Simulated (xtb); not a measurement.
# GFN2-xTB run of C2HCl2I (SMILES ClC(Cl)=CI)

What is the energy change on altering one bond length of C2HCl2I at GFN2-xTB? 

The results are computed with xtb 6.7.1.

9 further runs of the same task are left out: 9 set aside as unsound or not needed.

## Step 1: The system as given

C2HCl2I: 6 atoms, total charge 0, spin state singlet. SMILES: `ClC(Cl)=CI`. The shape is that of a PBE0-D4/def2-TZVP optimisation.

Bond lengths: Cl1–C2 1.704 Å, C2–Cl3 1.718 Å, C2–C4 1.327 Å, C4–I5 2.056 Å, C4–H6 1.081 Å. Angles: Cl1–C2–Cl3 114.8°, Cl1–C2–C4 124.9°, Cl3–C2–C4 120.2°, C2–C4–I5 124.9°, C2–C4–H6 120.0°, I5–C4–H6 115.1°.

## Step 2: Energy and forces at GFN2-xTB

struc.xyz

```xyz
6

Cl    -1.08480    -1.68080    -0.55000
C      0.08370    -0.64370     0.13020
Cl     1.28410    -1.42970     1.07520
C      0.11240     0.67390    -0.02500
I     -1.24600     1.76010    -1.12060
H      0.89270     1.25610     0.44380
```

Launch:

```
$ xtb struc.xyz --json --grad -c 0 | tee out.txt
```

Standard output:

```text
* xtb version 6.7.1
[...]
          :  # basis functions                  39          :
[...]
          :  # electrons                        30          :
[...]
          :  Hamiltonian                  GFN2-xTB          :
[...]
          :  net charge                          0          :
          :  unpaired electrons                  0          :
[...]
   *** convergence criteria satisfied after 14 iterations ***
[...]
         ::                     SUMMARY                     ::
         :::::::::::::::::::::::::::::::::::::::::::::::::::::
         :: total energy             -17.671532730411 Eh    ::
         :: gradient norm              0.017126814124 Eh/a0 ::
         :: HOMO-LUMO gap              3.840843449711 eV    ::
         ::.................................................::
         :: SCC energy               -17.765229641516 Eh    ::
         :: -> isotropic ES            0.006486632592 Eh    ::
         :: -> anisotropic ES         -0.000233563096 Eh    ::
         :: -> anisotropic XC          0.001297448136 Eh    ::
         :: -> dispersion             -0.006271842990 Eh    ::
         :: repulsion energy           0.093696911105 Eh    ::
         :: add. restraining           0.000000000000 Eh    ::
         :: total charge              -0.000000000000 e     ::
         :::::::::::::::::::::::::::::::::::::::::::::::::::::
[...]
        15        2.0000           -0.4151498             -11.2968 (HOMO)
        16                         -0.2740014              -7.4560 (LUMO)
[...]
     #   Z          covCN         q      C6AA      α(0)
     1  17          1.163    -0.078   101.614    15.422
     2   6          2.918     0.157    24.614     8.136
     3  17          1.112    -0.103   102.399    15.482
     4   6          2.967    -0.018    28.448     8.749
     5  53          1.193    -0.051   375.649    33.458
     6   1          0.932     0.093     1.847     2.125
[...]
     #   Z sym  total        # sym  WBO       # sym  WBO       # sym  WBO
 ---------------------------------------------------------------------------
     1  17      1.222 --     2      1.031
     2   6      3.886 --     4      1.790     1      1.031     3      0.999
     3  17      1.180 --     2      0.999
     4   6      3.954 --     2      1.790     5      1.025     6      0.956
     5  53      1.172 --     4      1.025
     6   1      0.991 --     4      0.956
 ---------------------------------------------------------------------------
[...]
molecular dipole:
                 x           y           z       tot (Debye)
 q only:        0.206       0.368       0.096
   full:        0.647      -0.337       0.498       2.245
molecular quadrupole (traceless):
[...]
          | TOTAL ENERGY              -17.671532730411 Eh   |
          | GRADIENT NORM               0.017126814124 Eh/α |
          | HOMO-LUMO GAP               3.840843449711 eV   |
           -------------------------------------------------
[...]
```

Standard error:

```text
normal termination of xtb
```

Run time: 0.026 s. Hardware: 1 thread of Arm Neoverse V1, shared host.

## Step 3: The distorted shape at the same level

start.xyz

```xyz
6

Cl    -1.435344    -1.991924    -0.754056
C      0.083700    -0.643700     0.130200
Cl     1.284100    -1.429700     1.075200
C      0.112400     0.673900    -0.025000
I     -1.246000     1.760100    -1.120600
H      0.892700     1.256100     0.443800
```

Launch:

```
$ xtb --json --grad --chrg 0 --gfn2 -- start.xyz > run.log
```

Standard output (excerpt; [...] marks lines left out):

```text
* xtb version 6.7.1
[...]
          :  # basis functions                  39          :
[...]
          :  # electrons                        30          :
[...]
          :  Hamiltonian                  GFN2-xTB          :
[...]
          :  net charge                          0          :
          :  unpaired electrons                  0          :
[...]
   *** convergence criteria satisfied after 16 iterations ***
[...]
         ::                     SUMMARY                     ::
         :::::::::::::::::::::::::::::::::::::::::::::::::::::
         :: total energy             -17.620957654069 Eh    ::
         :: gradient norm              0.089346811071 Eh/a0 ::
         :: HOMO-LUMO gap              2.518384700294 eV    ::
         ::.................................................::
         :: SCC energy               -17.707877161734 Eh    ::
         :: -> isotropic ES            0.009255288239 Eh    ::
         :: -> anisotropic ES         -0.003297379763 Eh    ::
         :: -> anisotropic XC         -0.006056908108 Eh    ::
         :: -> dispersion             -0.006051512597 Eh    ::
         :: repulsion energy           0.086919507665 Eh    ::
         :: add. restraining           0.000000000000 Eh    ::
         :: total charge              -0.000000000000 e     ::
         :::::::::::::::::::::::::::::::::::::::::::::::::::::
[...]
        15        2.0000           -0.4227833             -11.5045 (HOMO)
        16                         -0.3302344              -8.9861 (LUMO)
[...]
molecular dipole:
                 x           y           z       tot (Debye)
 q only:        0.678       0.817       0.366
   full:        0.853      -0.207       0.625       2.738
molecular quadrupole (traceless):
[...]
          | TOTAL ENERGY              -17.620957654069 Eh   |
          | GRADIENT NORM               0.089346811071 Eh/α |
          | HOMO-LUMO GAP               2.518384700294 eV   |
           -------------------------------------------------
[...]
```

Standard error:

```text
normal termination of xtb
```

Run time: 0.026 s. Hardware: 1 thread of Arm Neoverse V1, shared host.

## Step 4: What came out

Level: GFN2-xTB.

| quantity | value |
| --- | --- |
| first shape: total energy | -17.67153 Eh |
| first shape: dipole moment | 2.25 D |
| first shape: HOMO energy | -11.30 eV |
| first shape: LUMO energy | -7.46 eV |
| first shape: HOMO–LUMO gap | 3.84 eV |
| first shape: dispersion energy | -16.47 kJ/mol |
| first shape: largest force on an atom | 0.673 eV/Å |
| first shape: mean polarisability (D4 model) | 83.4 bohr³ |
| distorted shape: total energy | -17.62096 Eh |
| distorted shape: dipole moment | 2.74 D |
| distorted shape: HOMO energy | -11.50 eV |
| distorted shape: LUMO energy | -8.99 eV |
| distorted shape: HOMO–LUMO gap | 2.52 eV |
| distorted shape: dispersion energy | -15.89 kJ/mol |
| distorted shape: largest force on an atom | 3.843 eV/Å |
| distorted shape: mean polarisability (D4 model) | 83.2 bohr³ |
| energy change with the Cl1–C2 bond stretched from 1.704 to 2.215 Å | 1.376 eV |

With the Cl1–C2 bond stretched from 1.704 to 2.215 Å the energy rises by 1.38 eV (133 kJ/mol). The first shape isn't relaxed at this level, so the change isn't measured from a minimum. The largest force (first shape) is 0.67 eV/Å: the shape isn't a stationary point for this species at this level. Mulliken charges (first shape) run from -0.10 on Cl3 to +0.16 on C2.
